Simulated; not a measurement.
# WS (Pm-3m): convergence with xc grid

Aim: find how far xc grid must go before the results for WS settle, at PBE0. This setting moves, with any that are tied to it; all else stays.

Program: an electronic-structure code. These are calculated values, not measurements. Logs are shortened: lines on timing, memory, paths and dates and some standing lists are left out, and cuts for length are marked.

**1. The structure**

Symmetry: Pm-3m, No. 221, cubic system. The conventional cell has a = 3.445 Å, b = 3.445 Å, c = 3.445 Å, α = 90.00°, β = 90.00°, γ = 90.00°. W (site symmetry m-3m) is surrounded by 8 S at 2.98 Å. S (site symmetry m-3m) is surrounded by 8 W at 2.98 Å.

The cell was built by a generator and needn't be a form met in nature.

**2. With xc grid 1**

input.yaml reads:

```yaml
crystal:
  lattice:
    - [3.44484848, 0.0, 0.0]
    - [0.0, 3.44484848, 0.0]
    - [0.0, 0.0, 3.44484848]
  atoms:
    - { symbol: W, position: [0.5, 0.5, 0.5] }
    - { symbol: S, position: [0.0, 0.0, 0.0] }
hamiltonian:
  xc: pbe0
  pseudopotentials: { kind: paw }
kpoints:
  mp_grid: { grid: [4, 4, 4] }
scf:
  occupations: { method: fermi_dirac, width: 0.05 }
output:
  forces: true
  stress: true
  eigenvalues: true
basis:
  xc_grid: 1
```

Potentials or basis: built-in PAW.

The run is started by

```
$ dft run input.yaml --threads 2 --pin off --max-ram 5632MiB --backend cpu --events-out ev --progress --plain --runs-dir out
```

What it wrote:

```text
Warning: output.stress: scf.convergence.dr2_threshold = 1e-7 eV (the SCF's general default) is looser than the 2e-10 eV advised for a printed stress (1e-10 eV for each atom of the cell: 2). What an SCF threshold leaves in a stress goes as its square root, and in the free energy as the threshold itself, and one threshold admits the most on a small cell: of the crystals measured, under no hybrid functional and no lock of the moments, on runs that ended without the residual-converged pass, on stresses that held no estimate of that error, the worst erred by over 100 MPa in a component at 1e-7 eV an atom and by under 5 at 1e-10. Set scf.convergence.dr2_threshold to 2e-10 eV or tighter. The threshold is an SCF's pass mark: one that does not reach it within its budget of iterations ends unconverged, or closes short of it on a stop that the run arms, and scf.convergence.dr2_threshold's page says what that costs each kind of run
Warning: output.stress: scf.exx.energy_threshold = 1e-6 eV is looser than the 2e-8 eV advised for a stress under a hybrid functional (1e-8 eV for each atom of the cell: 2). Every SCF of the exchange loop can meet its threshold on dr2 while the loop round them stops early: no threshold on dr2 bounds what that leaves in the stress. Set scf.exx.energy_threshold to 2e-8 eV or tighter. The threshold is the loop's pass mark: a loop that does not reach it within its budget of cycles ends unconverged, and scf.exx.energy_threshold's page has the law
Warning: RAYON_NUM_THREADS=2 ignored (pool sized by the plan → 2); use --threads N
Engine: dft, aarch64-unknown-linux-gnu
Pseudopotentials: kind: paw
Pseudopotential: W, paw, valence charge 14, recommended cutoff 420 eV (normal), W.paw
Pseudopotential: S, paw, valence charge 6, recommended cutoff 420 eV (normal), S.paw
Functional definition: PBE0
  parameter a = 0.25
  parameter kappa = 0.804
  parameter beta = 0.06672455060314922
  exchange = (1 - a)*pbe_x(kappa = kappa, mu = beta*pi^2/3) + a*exact_x
  correlation = pbe_c(beta = beta)
Crystal: 2 atoms, lattice volume = 40.880 Å³
Basis set: ecut = 420 eV, 799 PW (Γ)
Bands: 14, of which v1, the nominal top of the filled ones, is band 10 counted from 1 (9 counted from 0)
Symmetry: 48 space group operations
Space group: Pm-3m (ITA 221), of the structure as read, at distance tolerance 3.4e-5 Å
k-points: 10 of 64
Non-local potential: W, projectors of the file, l = 0: 3, l = 1: 2, l = 2: 2, l = 3: 1
Non-local potential: S, projectors of the file, l = 0: 2, l = 1: 2, l = 2: 2
PAW form: soft (Blöchl's): semilocal exchange-correlation on the pseudo side does not see the compensation charge
PAW frozen core: W, regenerated for the run's functional, and the local potential with it (the file was generated under x = pbe(κ = 0.804, μ = 0.2195149727645171), c = pbe(β = 0.06672455060314922))
PAW frozen core: S, regenerated for the run's functional, and the local potential with it (the file was generated under x = pbe(κ = 0.804, μ = 0.2195149727645171), c = pbe(β = 0.06672455060314922))
PAW one-centre angular grid: W, 590 points (default); XC on 64 Gauss nodes
PAW one-centre angular grid: S, 110 points (default); XC on 64 Gauss nodes
Initial density: superposition of atomic densities (neutral atoms: chi_scale 0, normalization atom), corrected by the library's trained network
Initial wavefunctions: pseudopotential atomic-orbital guess
Functional: x = pbe(κ = 0.804, μ = 0.2195149727645171), c = pbe(β = 0.06672455060314922), warm-up for x = 0.75 pbe(κ = 0.804, μ = 0.2195149727645171) + 0.25 exact, c = pbe(β = 0.06672455060314922)
SCF iter   1: F=—  HF=-11284.215446 eV  |F-HF|=—  |Δ(HF+E_count)|=         —  Δρ=5.57e-3  dr2=1.61e-2  ethr=1.77e-3  ⟨swp⟩=5.0  Hψ=524  notcnv=0
preconditioner: auto → none  [metal: Δε(μ)=0.079 eV  Ē_g=6.456 eV  σ=0.050 eV  W_gap=0.37  n_scr=6 (ndim 8)  ℏωp=20.1 eV  f_vac=0.000  D(μ)=4.78/eV (n_scr^D=80)  sad-step TF]
[... 73 lines left out ...]
SCF iter   8: F=—  HF=-11282.454970 eV  |F-HF|=—  |Δ(HF+E_count)|=   1.98e-8  Δρ=9.81e-7  dr2=4.01e-8  ethr=1.44e-12  ⟨swp⟩=4.8  Hψ=455  notcnv=0
Mixer restart at iter 8: flushing history
SCF iter   9: F=—  HF=-11282.454970 eV  |F-HF|=—  |Δ(HF+E_count)|=   1.92e-7  Δρ=6.50e-6  dr2=1.24e-8  ethr=1.00e-12  ⟨swp⟩=5.1  Hψ=438  notcnv=0
SCF iter  10: F=-11282.454970 eV  HF=-11282.454970 eV  |F-HF|=1.27e-9  |Δ(HF+E_count)|=   1.63e-8  Δρ=2.41e-6  dr2=1.96e-9  ethr=1.00e-12  ⟨swp⟩=4.6  Hψ=424  notcnv=0
SCF 7 converged in 10 iterations: F = -11282.454970 eV  dr2 = 1.96e-9
  Residual-converged pass: ⟨swp⟩=2.0  Hψ=177  notcnv=0  max |occ|·‖R‖ = 2.1e-6 eV (tolerance 2.1e-6 eV)  dr2=1.96e-9  dr2_onsite=6.34e-11  max |Δocc| = 1.4e-15
hybrid outer 6: dexx = +3.222e-5 eV, tail = 2.18e-4 eV, Δε = 1.49e-2 eV (about 8.09e-4 eV left of the loop's levels)
Frozen-core exchange: fock
SCF iter   1: F=—  HF=-11282.454970 eV  |F-HF|=—  |Δ(HF+E_count)|=         —  Δρ=3.71e-6  dr2=2.37e-9  ethr=7.94e-10  ⟨swp⟩=3.6  Hψ=369  notcnv=0
preconditioner: auto → none  [insulator: Δε(μ)=0.692 eV  Ē_g=8.201 eV  σ=0.050 eV  W_gap=0.67  n_scr=6 (ndim 8)  ℏωp=20.1 eV  f_vac=0.000  D(μ)=1.70/eV (n_scr^D=18)]
SCF iter   2: F=-11282.454970 eV  HF=-11282.454970 eV  |F-HF|=7.44e-10  |Δ(HF+E_count)|=  2.91e-10  Δρ=1.92e-6  dr2=1.05e-9  ethr=1.18e-11  ⟨swp⟩=3.3  Hψ=300  notcnv=0
SCF 8 converged in 2 iterations: F = -11282.454970 eV  dr2 = 1.05e-9
  Residual-converged pass: ⟨swp⟩=2.0  Hψ=237  notcnv=0  max |occ|·‖R‖ = 2.1e-6 eV (tolerance 2.1e-6 eV)  dr2=1.06e-9  dr2_onsite=3.99e-11  max |Δocc| = 3.1e-14
hybrid outer 7: dexx = +6.528e-10 eV, tail = 4.18e-9 eV, Δε = 7.94e-5 eV (about 7.84e-5 eV left of the loop's levels), ΔF = 8.41e-30 eV/Å (tail 5.61e-30)
hybrid SCF converged: 7 outer / 39 inner (+7 warm-up), last move |dexx| = 6.53e-10 eV, tail = 4.18e-9 eV
Stability not checked: this state was not tested for a lower state beside it, because the functional holds exact exchange (a hybrid, or Hartree-Fock), whose exchange loop this test does not read (fock_operator; see scf.lower_state_search)
Free energy (F): -11282.454970 eV
Frozen-core exchange: fock
Harris-Foulkes:  -11282.454970 eV  (|F-HF|=7.44e-10)
Internal energy: -11282.442300 eV  (E = F + TS)
E sigma→0 (E₀):  -11282.448635 eV
Entropy (-TS):   -0.012670 eV (-6.335 meV/atom)
Fermi energy:    12.385825 eV
--- Per-component energies (eV) ---
  E_band       = -242.534629
  E_kinetic    = 539.502656
  E_local      = -1026.277007  (includes V_loc(G=0)·N_el)
  E_nonlocal   = 31.747043
  E_hartree    = 349.241489
  E_xc         = -274.410509
  E_vxc        = -244.212703  (∫ρ·V_xc dr)
  E_exx        = -57.771357  (= α·E_x^exact, valence–valence)
  E_paw        = -9184.101611  (= ΣΔE_a)
  E_vpaw       = -126.235416  (= ΣTr[D̂ρ^β])
  E_aug_tail   = -0.000064  (compensation charges beyond the density's cutoff)
  E_ewald      = -1657.345143
  E_core_change = -3.027797  (= ΣΔE_core)
  E_smearing   = -0.012670  (= −TS)
  E_closure    = -0.000000  (closes the sum)
  Σ components = -11282.454970   (vs F -11282.454970, Δ=0.00e0)
--- Forces (eV/Å), atoms counted from 1 ---
  atom   1  W      0.00000000     0.00000000     0.00000000
  atom   2  S     -0.00000000     0.00000000    -0.00000000
  max |Σ_I F_I| component: 8.74e-30 eV/Å
--- Stress (GPa, compression-positive) ---
      -39.330460      -0.000000       0.000000
        0.000000     -39.330460       0.000000
        0.000000       0.000000     -39.330460
  P = ⅓ Tr σ = -39.3305 GPa (-393.305 kbar)
--- Band table (eV; the first three rows and the last of 10) ---
  k-point 0: bands = ["-67.4830", "-30.1476", "-30.1476", "-30.1476", "-4.6948", "8.2908", "8.2908", "8.8372", "8.8372", "8.8372", "11.0496", "13.4571", "13.4571", "13.4571"]
  k-point 1: bands = ["-67.4801", "-30.2003", "-30.1385", "-30.1385", "-4.2003", "5.1662", "8.3221", "8.3221", "8.6033", "10.4340", "13.6251", "14.2557", "14.2557", "14.3444"]
  k-point 2: bands = ["-67.4786", "-30.2634", "-30.1295", "-30.1295", "-3.5707", "3.2574", "7.8877", "7.8877", "8.9649", "13.5648", "13.8021", "15.2810", "15.2810", "16.2045"]
  k-point 9: bands = ["-67.4705", "-30.2420", "-30.2420", "-30.2420", "-2.3284", "5.0136", "5.0136", "5.0136", "14.2119", "14.2119", "14.8186", "14.8186", "14.8186", "15.8398"]
```

Wall time 12 s (2 threads of Arm Neoverse V1, shared host); peak memory 0.59 GiB.

Results:

```
Free energy            : -11282.4550 eV
Pressure               : -39.3 GPa
Band gap on the k mesh : none (metal or under the smearing width)
```

**3. With xc grid 2**

input.yaml: that of step 2 with these lines changed.

```diff
@@ -20,2 +20,2 @@
 basis:
-  xc_grid: 1
+  xc_grid: 2
```

Potentials or basis: built-in PAW.

The run is started by

```
$ dft run input.yaml --threads 2 --pin off --max-ram 5632MiB --backend cpu --events-out ev --progress --plain --runs-dir out
```

Run time: 12 s. Hardware: 2 threads of Arm Neoverse V1, shared host; peak memory 0.61 GiB.

Results:

```
Free energy            : -11282.4549 eV
Pressure               : -39.3 GPa
Band gap on the k mesh : none (metal or under the smearing width)
```

**4. With xc grid 3**

input.yaml: that of step 3 with these lines changed.

```diff
@@ -20,2 +20,2 @@
 basis:
-  xc_grid: 2
+  xc_grid: 3
```

The run is started by

```
$ dft run input.yaml --threads 2 --pin off --max-ram 5632MiB --backend cpu --events-out ev --progress --plain --runs-dir out
```

It took 12 s on 2 threads of Arm Neoverse V1, shared host; peak memory 0.62 GiB.

The run converged. Its results:

* Free energy: -11282.4549 eV
* Pressure: -39.3 GPa
* Band gap on the k mesh: none (metal or under the smearing width)

**5. With xc grid 4**

input.yaml: that of step 4 with these lines changed.

```diff
@@ -20,2 +20,2 @@
 basis:
-  xc_grid: 3
+  xc_grid: 4
```

The run is started by

```
$ dft run input.yaml --threads 2 --pin off --max-ram 5632MiB --backend cpu --events-out ev --progress --plain --runs-dir out
```

Wall time 12 s (2 threads of Arm Neoverse V1, shared host); peak memory 0.63 GiB.

It converged, with:

```
Free energy            : -11282.4549 eV
Pressure               : -39.3 GPa
Band gap on the k mesh : none (metal or under the smearing width)
```

**6. With xc grid 5**

input.yaml: that of step 5 with these lines changed.

```diff
@@ -20,2 +20,2 @@
 basis:
-  xc_grid: 4
+  xc_grid: 5
```

Potentials or basis: built-in PAW.

The run is started by

```
$ dft run input.yaml --threads 2 --pin off --max-ram 5632MiB --backend cpu --events-out ev --progress --plain --runs-dir out
```

It took 12 s on 2 threads of Arm Neoverse V1, shared host; peak memory 0.66 GiB.

It converged, with:

```
Free energy            : -11282.4549 eV
Pressure               : -39.3 GPa
Band gap on the k mesh : none (metal or under the smearing width)
```

**7. Result**

```tsv
xc grid	energy less the tightest run, at zero smearing (meV/atom)	SCF cycles	CPU time (s)	peak memory (GiB)
1	-0.02	46	21	0.59
2	0.00	45	21	0.61
3	0.00	45	21	0.62
4	0.00	45	22	0.63
5	0.00	46	22	0.66
```

Against the tightest run, the energy stays within 1 meV/atom from 1 on. The tightest run that finished is the yardstick and may itself not be fully converged.

Caveats: all runs use coarse meshes; the pressure on the cell as given is tens of GPa; the PAW data sets come from PBE, with cores solved anew for the run's functional, which leaves a small shift of forces and pressure; the thresholds are loose for stress.
